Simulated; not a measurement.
**InP: a surface, (110), 3 layers**

Aim: cut a slab of InP (110), 3 layers from the relaxed bulk, relax it, and get surface energy and work function. The runs shown use PAW. Its runs: bulk cell relaxed (PAW); bulk in the slab's orientation (PAW); the reference run (PAW); atoms relaxed (PAW); core holes in 3d of In (PAW).

Method: DFT, PBE, PAW with the program's default frozen-core files, scalar-relativistic.

## 1. The structure to begin with

Symmetry: F-43m, No. 216, cubic system. Conventional cell: a = 5.937 Å, b = 5.937 Å, c = 5.937 Å, α = 90.00°, β = 90.00°, γ = 90.00°. Around In (site symmetry -43m) lie 4 P at 2.57 Å. P (site symmetry -43m) has 4 In at 2.57 Å as nearest neighbours.

Structure file:

```xyz
2
Lattice="0.0000 2.9685 2.9685 2.9685 0.0000 2.9685 2.9685 2.9685 0.0000" Properties=species:S:1:pos:R:3 pbc="T T T"
In    0.0000    0.0000    0.0000
P     1.4843    1.4843    1.4843
```

Atoms are numbered in the order of the input: In1, P2.

## 2. Bulk cell relaxed, PAW

input.yaml

```yaml
crystal:
  lattice:
    - [0.0, 2.9685087443, 2.9685087443]
    - [2.9685087443, 0.0, 2.9685087443]
    - [2.9685087443, 2.9685087443, 0.0]
  atoms:
    - { symbol: In, position: [0.0, 0.0, 0.0] }
    - { symbol: P, position: [0.25, 0.25, 0.25] }
kpoints:
  mp_grid: { grid: [10, 10, 10] }
scf:
  occupations: { method: fermi_dirac, width: 0.02 }
hamiltonian:
  xc: pbe
  pseudopotentials: { kind: paw }
output:
  forces: true
  stress: true
relax:
  f_tol: 0.005
  max_steps: 40
  cell: {}
```

The run is started by

```
$ dft run input.yaml --threads 2 --pin off --max-ram 4096MiB --backend cpu --events-out ev --progress --plain --runs-dir out
```

Log:

```text
Engine: dft
Pseudopotentials: kind: paw
Pseudopotential: In, paw, valence charge 13, recommended cutoff 420 eV (normal)
Pseudopotential: P, paw, valence charge 5, recommended cutoff 420 eV (normal)
Functional definition: PBE
  parameter kappa = 0.804
  parameter beta = 0.06672455060314922
  exchange = pbe_x(kappa = kappa, mu = beta*pi^2/3)
  correlation = pbe_c(beta = beta)
Crystal: 2 atoms, lattice volume = 52.317 Å³
Basis set: ecut = 420 eV, 965 PW (Γ), exchange–correlation on 60×60×60 points (8 copies of the dense FFT grid, shifted against one another)
Bands: 13, of which v1, the nominal top of the filled ones, is band 9 counted from 1 (8 counted from 0)
Symmetry: 24 space group operations
Space group: F-43m (ITA 216), of the structure as read, at distance tolerance 3.7e-5 Å
k-points: 47 of 1000 (time reversal used)
Non-local potential: In, projectors of the file, l = 0: 2, l = 1: 2, l = 2: 2, l = 3: 2
Non-local potential: P, projectors of the file, l = 0: 2, l = 1: 2, l = 2: 2
PAW form: soft (Blöchl's): semilocal exchange-correlation on the pseudo side does not see the compensation charge
PAW one-centre angular grid: In, 590 points (default); XC on 64 Gauss nodes
PAW one-centre angular grid: P, 110 points (default); XC on 64 Gauss nodes
Initial density: superposition of atomic densities (neutral atoms: chi_scale 0, normalization atom), corrected by the library's trained network
Initial wavefunctions: pseudopotential atomic-orbital guess
Functional: x = pbe(κ = 0.804, μ = 0.2195149727645171), c = pbe(β = 0.06672455060314922)
SCF iter   1: F=—  HF=-6354.009375 eV  |F-HF|=—  |Δ(HF+E_count)|=         —  Δρ=1.96e-3  dr2=4.47e-3  ethr=1.77e-3  ⟨swp⟩=6.6  Hψ=4216  notcnv=0
preconditioner: auto → none  [insulator: Δε(μ)=0.490 eV  Ē_g=14.590 eV  σ=0.020 eV  W_gap=1.00  n_scr=14 (ndim 8)  ℏωp=21.8 eV  f_vac=0.027  D(μ)=0.00/eV (n_scr^D=0)  ε∞_Penn≈3.2]
SCF iter   2: F=—  HF=-6354.007196 eV  |F-HF|=—  |Δ(HF+E_count)|=   2.18e-3  Δρ=1.17e-3  dr2=7.34e-4  ethr=2.49e-5  ⟨swp⟩=2.9  Hψ=1743  notcnv=0
SCF iter   3: F=—  HF=-6354.007016 eV  |F-HF|=—  |Δ(HF+E_count)|=   1.81e-4  Δρ=3.52e-4  dr2=7.01e-5  ethr=4.08e-6  ⟨swp⟩=2.0  Hψ=1066  notcnv=0
SCF iter   4: F=—  HF=-6354.007071 eV  |F-HF|=—  |Δ(HF+E_count)|=   5.56e-5  Δρ=1.07e-4  dr2=4.91e-6  ethr=3.89e-7  ⟨swp⟩=2.0  Hψ=1039  notcnv=0
SCF iter   5: F=—  HF=-6354.007076 eV  |F-HF|=—  |Δ(HF+E_count)|=   4.52e-6  Δρ=7.81e-5  dr2=2.79e-6  ethr=2.73e-8  ⟨swp⟩=2.0  Hψ=1034  notcnv=0
SCF iter   6: F=-6354.007075 eV  HF=-6354.007075 eV  |F-HF|=1.58e-8  |Δ(HF+E_count)|=   8.71e-7  Δρ=8.16e-6  dr2=2.80e-8  ethr=5.56e-10  ⟨swp⟩=4.0  Hψ=2632  notcnv=0
SCF 1 converged in 6 iterations: F = -6354.007075 eV  dr2 = 2.80e-8
relax step   1: F+E_penalty+E_count = -6354.00707492 eV  Δ(F+E_penalty+E_count) = +0.000e0 eV  max|allowed force component| = 2.405e-16 eV/Å  Δτ_max = 0.0000 Å  P = +0.690 GPa  Ω = 52.317 Å³  (6 SCF iters, dr2 threshold 1.00e-7 eV, accepted)
Crystal: 2 atoms, lattice volume = 53.011 Å³
Basis set: ecut = 420 eV, 1037 PW (Γ), exchange–correlation on 60×60×60 points (8 copies of the dense FFT grid, shifted against one another)
Initial density: handed on by an earlier stage of this run
Initial wavefunctions: those handed on with the density
iter 1 solved again at ethr=1.71e-6 eV; its pass at ethr=3.10e-3 eV (dr2=3.07e-4 eV) is discarded
SCF iter   1: F=—  HF=-6354.008221 eV  |F-HF|=—  |Δ(HF+E_count)|=         —  Δρ=5.69e-4  dr2=3.28e-4  ethr=1.71e-6  ⟨swp⟩=2.6  Hψ=4573  notcnv=0
preconditioner: auto → none  [insulator: Δε(μ)=0.428 eV  Ē_g=14.526 eV  σ=0.020 eV  W_gap=1.00  n_scr=14 (ndim 8)  ℏωp=21.6 eV  f_vac=0.022  D(μ)=0.00/eV (n_scr^D=0)  ε∞_Penn≈3.2]
SCF iter   2: F=—  HF=-6354.008148 eV  |F-HF|=—  |Δ(HF+E_count)|=   7.29e-5  Δρ=2.10e-4  dr2=2.44e-5  ethr=1.71e-6  ⟨swp⟩=2.0  Hψ=787  notcnv=0
SCF iter   3: F=—  HF=-6354.008149 eV  |F-HF|=—  |Δ(HF+E_count)|=   1.44e-6  Δρ=9.14e-5  dr2=4.37e-6  ethr=1.36e-7  ⟨swp⟩=2.8  Hψ=1014  notcnv=0
SCF iter   4: F=—  HF=-6354.008152 eV  |F-HF|=—  |Δ(HF+E_count)|=   2.31e-6  Δρ=4.57e-5  dr2=1.13e-6  ethr=2.43e-8  ⟨swp⟩=2.9  Hψ=1037  notcnv=0
SCF iter   5: F=-6354.008152 eV  HF=-6354.008152 eV  |F-HF|=3.57e-8  |Δ(HF+E_count)|=   3.56e-7  Δρ=9.47e-6  dr2=5.30e-8  ethr=1.11e-9  ⟨swp⟩=3.6  Hψ=2518  notcnv=0
SCF 2 converged in 5 iterations: F = -6354.008152 eV  dr2 = 5.30e-8
relax step   2: F+E_penalty+E_count = -6354.00815207 eV  Δ(F+E_penalty+E_count) = -1.077e-3 eV  max|allowed force component| = 3.469e-17 eV/Å  Δτ_max = 0.0000 Å  P = -0.112 GPa  Ω = 53.011 Å³  energy of the carried Pulay correction = -1.540e-4 eV  (5 SCF iters, dr2 threshold 2.00e-7 eV, accepted)
Crystal: 2 atoms, lattice volume = 52.913 Å³
iter 1 solved again at ethr=3.11e-8 eV; its pass at ethr=3.10e-3 eV (dr2=5.60e-6 eV) is discarded
SCF iter   1: F=—  HF=-6354.008209 eV  |F-HF|=—  |Δ(HF+E_count)|=         —  Δρ=7.42e-5  dr2=5.69e-6  ethr=3.11e-8  ⟨swp⟩=3.0  Hψ=4353  notcnv=0
preconditioner: auto → none  [insulator: Δε(μ)=0.443 eV  Ē_g=14.530 eV  σ=0.020 eV  W_gap=1.00  n_scr=14 (ndim 8)  ℏωp=21.7 eV  f_vac=0.019  D(μ)=0.00/eV (n_scr^D=0)  ε∞_Penn≈3.2]
SCF iter   2: F=—  HF=-6354.008209 eV  |F-HF|=—  |Δ(HF+E_count)|=   3.76e-8  Δρ=2.63e-5  dr2=4.02e-7  ethr=3.11e-8  ⟨swp⟩=2.0  Hψ=788  notcnv=0
SCF iter   3: F=—  HF=-6354.008209 eV  |F-HF|=—  |Δ(HF+E_count)|=   4.76e-8  Δρ=1.10e-5  dr2=6.07e-8  ethr=1.74e-10  ⟨swp⟩=6.0  Hψ=2317  notcnv=0
SCF iter   4: F=-6354.008209 eV  HF=-6354.008209 eV  |F-HF|=4.97e-10  |Δ(HF+E_count)|=   1.87e-8  Δρ=4.17e-6  dr2=8.42e-9  ethr=1.74e-10  ⟨swp⟩=4.8  Hψ=1889  notcnv=0
SCF 3 converged in 4 iterations: F = -6354.008209 eV  dr2 = 8.42e-9
relax step   3: F+E_penalty+E_count = -6354.00820863 eV  Δ(F+E_penalty+E_count) = -5.656e-5 eV  max|allowed force component| = 7.633e-17 eV/Å  Δτ_max = 0.0000 Å  P = -0.002 GPa  Ω = 52.913 Å³  energy of the carried Pulay correction = -1.324e-4 eV  (4 SCF iters, dr2 threshold 3.14e-8 eV, accepted)
Initial wavefunctions: pseudopotential atomic-orbital guess (no wavefunctions were taken with the density)
iter 1 solved again at ethr=1.15e-6 eV; its pass at ethr=3.10e-3 eV (dr2=2.06e-4 eV) is discarded
SCF iter   1: F=—  HF=-6354.008341 eV  |F-HF|=—  |Δ(HF+E_count)|=         —  Δρ=2.17e-5  dr2=4.18e-8  ethr=1.15e-6  ⟨swp⟩=3.3  Hψ=5734  notcnv=0
eigensolver tolerance schedule: the retry pair's looser diagonalisation over-reported the residual by 4925.91 of it (diagonalisation noise at an unbounded share of the residual, at the tolerance the schedule requests for it); recorded, not acted on — ethr = c·dr2/N_el stays at c = 1.0e-1
SCF iter   2: F=—  HF=-6354.008345 eV  |F-HF|=—  |Δ(HF+E_count)|=   3.74e-6  Δρ=9.67e-6  dr2=1.17e-8  ethr=2.32e-10  ⟨swp⟩=3.4  Hψ=1420  notcnv=0
SCF iter   3: F=—  HF=-6354.008345 eV  |F-HF|=—  |Δ(HF+E_count)|=   3.17e-7  Δρ=4.15e-6  dr2=1.36e-9  ethr=6.52e-11  ⟨swp⟩=2.3  Hψ=1025  notcnv=0
SCF iter   4: F=—  HF=-6354.008345 eV  |F-HF|=—  |Δ(HF+E_count)|=   7.34e-8  Δρ=6.87e-7  dr2=1.49e-10  ethr=7.54e-12  ⟨swp⟩=3.0  Hψ=1136  notcnv=0
SCF iter   5: F=-6354.008345 eV  HF=-6354.008345 eV  |F-HF|=1.11e-10  |Δ(HF+E_count)|=   1.02e-9  Δρ=2.12e-7  dr2=8.34e-12  ethr=1.00e-12  ⟨swp⟩=5.0  Hψ=2927  notcnv=0
SCF 4 converged in 5 iterations: F = -6354.008345 eV  dr2 = 8.34e-12
relax step   4: F+E_penalty+E_count = -6354.00834550 eV  Δ(F+E_penalty+E_count) = -1.369e-4 eV  max|allowed force component| = 5.782e-17 eV/Å  Δτ_max = 0.0000 Å  P = -0.002 GPa  Ω = 52.913 Å³  stress off target by 1.86e-3 GPa  SCF on the basis re-selected at this cell (its energy is not comparable with the rows above)  (5 SCF iters)
basis re-selected at this cell: Δ(F+E_penalty+E_count) = -1.369e-4 eV, ΔP = +0.000 GPa vs the last step (what re-selecting the basis moved, of the pressure what is left beyond the Pulay correction that the steps carried, after the strain that the cell walked since its last selection, with what the two solves' SCF thresholds leave and, on support functions, any second-order correction that the steps lacked; it is no measure of the basis error at this ecutwfc). This SCF's stress stands 1.86e-3 GPa from its target on what of the cell is left free (relax.cell.stress_tol is 5.00e-2 GPa) and its largest allowed force component is 5.78e-17 eV/Å (relax.f_tol is 5.00e-3 eV/Å): within both
SCF converged after 5 iterations
Free energy (F): -6354.008345 eV
Harris-Foulkes:  -6354.008345 eV  (|F-HF|=1.11e-10)
Internal energy: -6354.008345 eV  (E = F + TS)
E sigma→0 (E₀):  -6354.008345 eV
Entropy (-TS):   -0.000000 eV (-0.000 meV/atom)
Fermi energy:    6.610038 eV
--- Per-component energies (eV) ---
  E_band       = -61.189051
  E_kinetic    = 312.193930
  E_local      = -1428.286928  (includes V_loc(G=0)·N_el)
  E_nonlocal   = 401.289313
  E_hartree    = 562.462132
  E_xc         = -276.000886
  E_vxc        = -159.063426  (∫ρ·V_xc dr)
  E_paw        = -4725.128420  (= ΣΔE_a)
  E_vpaw       = -312.246321  (= ΣTr[D̂ρ^β])
  E_aug_tail   = 0.000028  (compensation charges beyond the density's cutoff)
  E_ewald      = -1200.537515
  E_smearing   = -0.000000  (= −TS)
  E_closure    = -0.000000  (closes the sum)
  Σ components = -6354.008345   (vs F -6354.008345, Δ=0.00e0)
--- Forces (eV/Å), atoms counted from 1 ---
  atom   1  In    -0.00000000    -0.00000000    -0.00000000
  atom   2  P     -0.00000000    -0.00000000     0.00000000
  max |Σ_I F_I| component: 9.25e-17 eV/Å
--- Stress (GPa, compression-positive) ---
       -0.001858      -0.000000      -0.000000
        0.000000      -0.001858       0.000000
       -0.000000       0.000000      -0.001858
  P = ⅓ Tr σ = -0.0019 GPa (-0.019 kbar)
--- Relaxed structure (3 steps of the walk, 3 accepted, 1 SCFs on fresh bases) ---
  F+E_penalty+E_count = -6354.00834550 eV   max|allowed force component| = 5.782e-17 eV/Å   (the final SCF, on the basis selected at the relaxed cell)
  cell:  # Å, volume = 52.9132 Å³
    - [-1.6814727708555446e-33, 2.9797366493573523, 2.9797366493573523]
    - [2.9797366493573523, 6.623983642764266e-33, 2.9797366493573523]
    - [2.9797366493573523, 2.9797366493573523, 9.630253142172665e-33]
  atoms:
    - { symbol: In, position: [-1.6544069030005622e-33, 1.6544069030005622e-33, 1.8922954772882248e-33] }
    - { symbol: P, position: [0.24999999999999997, 0.24999999999999997, 0.24999999999999997] }
```

It took 8.1 s on 2 threads of Intel Xeon Platinum 8488C (Sapphire Rapids), shared host; peak memory 0.4 GiB.

The steps of the relaxation:

```tsv
step	energy from step 1 (eV/cell)	largest force component (eV/Å)	pressure (GPa)	volume (Å³)
1	0.0000	0.0000	0.69	52.32
2	-0.0011	0.0000	-0.11	53.01
3	-0.0011	0.0000	0.00	52.91
4	-0.0013	0.0000	0.00	52.91
```

Step 1 is the start. Step 4 repeats the geometry before on a plane-wave basis chosen anew for that cell, so the energy can jump there without any move; the table keeps such jumps.

| input's cell | before | after | change |
| --- | --- | --- | --- |
| a (Å) | 4.198 | 4.214 | +0.4 % |
| b (Å) | 4.198 | 4.214 | +0.4 % |
| c (Å) | 4.198 | 4.214 | +0.4 % |
| volume (Å³/atom) | 26.16 | 26.46 | +1.1 % |

## 3. Bulk in the slab's orientation, PAW

input.yaml

```yaml
crystal:
  lattice:
    - [-2.9797366494, 2.9797366494, 0.0]
    - [0.0, 0.0, 5.9594732987]
    - [2.9797366494, 2.9797366494, 0.0]
  atoms:
    - { symbol: In, position: [0.0, 0.0, 0.0] }
    - { symbol: In, position: [0.5, 0.5, 0.5] }
    - { symbol: P, position: [0.0, 0.25, 0.5] }
    - { symbol: P, position: [0.5, 0.75, 0.0] }
kpoints:
  mp_grid: { grid: [6, 5, 6] }
scf:
  occupations: { method: fermi_dirac, width: 0.02 }
hamiltonian:
  xc: pbe
  pseudopotentials: { kind: paw }
output:
  forces: true
  stress: true
  eigenvalues: true
```

The run is started by

```
$ dft run input.yaml --threads 2 --pin off --max-ram 4096MiB --backend cpu --events-out ev --progress --plain --runs-dir out
```

Log, cut to the lines that bear on the results:

```text
[...]
Pseudopotentials: kind: paw
Pseudopotential: In, paw, valence charge 13, recommended cutoff 420 eV (normal)
Pseudopotential: P, paw, valence charge 5, recommended cutoff 420 eV (normal)
Functional definition: PBE
[...]
Crystal: 4 atoms, lattice volume = 105.826 Å³
Basis set: ecut = 420 eV, 2071 PW (Γ), exchange–correlation on 60×80×60 points (8 copies of the dense FFT grid, shifted against one another)
Bands: 22, of which v1, the nominal top of the filled ones, is band 18 counted from 1 (17 counted from 0)
Symmetry: 16 space group operations
Space group: F-43m (ITA 216), of the structure as read, at distance tolerance 4.7e-5 Å
k-points: 30 of 180 (time reversal used)
[...]
SCF iter   1: F=—  HF=-12708.014339 eV  |F-HF|=—  |Δ(HF+E_count)|=         —  Δρ=1.90e-3  dr2=8.70e-3  ethr=1.77e-3  ⟨swp⟩=7.2  Hψ=3547  notcnv=0
[...]
SCF iter   6: F=-12708.008369 eV  HF=-12708.008369 eV  |F-HF|=5.40e-8  |Δ(HF+E_count)|=   1.26e-6  Δρ=3.89e-6  dr2=1.61e-8  ethr=2.78e-10  ⟨swp⟩=8.4  Hψ=3367  notcnv=0
[...]
SCF converged after 6 iterations
Free energy (F): -12708.008369 eV
[...]
E sigma→0 (E₀):  -12708.008369 eV
Entropy (-TS):   -0.000000 eV (-0.000 meV/atom)
Fermi energy:    6.611910 eV
[...]
--- Forces (eV/Å), atoms counted from 1 ---
  atom   1  In    -0.00000000     0.00000000    -0.00000000
  atom   2  In    -0.00000000     0.00000000    -0.00000000
  atom   3  P     -0.00000000     0.00000000    -0.00000000
  atom   4  P     -0.00000000     0.00000000    -0.00000000
[...]
--- Stress (GPa, compression-positive) ---
        0.016248      -0.000000      -0.000000
        0.000000       0.016248      -0.000000
        0.000000      -0.000000      -0.066075
  P = ⅓ Tr σ = -0.0112 GPa (-0.112 kbar)
--- Band table (eV; the first three rows and the last of 30) ---
[... band rows left out ...]
[...]
```

It took 2.9 s on 2 threads of Intel Xeon Platinum 8488C (Sapphire Rapids), shared host; peak memory 0.39 GiB.

Result: pressure -0.01 GPa; gap on the k mesh 0.44 eV.

## 4. The slab

The slab cell holds 6 atoms: a = 4.214 Å, b = 5.959 Å, c = 20.214 Å, α = 90.00°, β = 90.00°, γ = 90.00°.

(Part 1 of 2 ends here.)
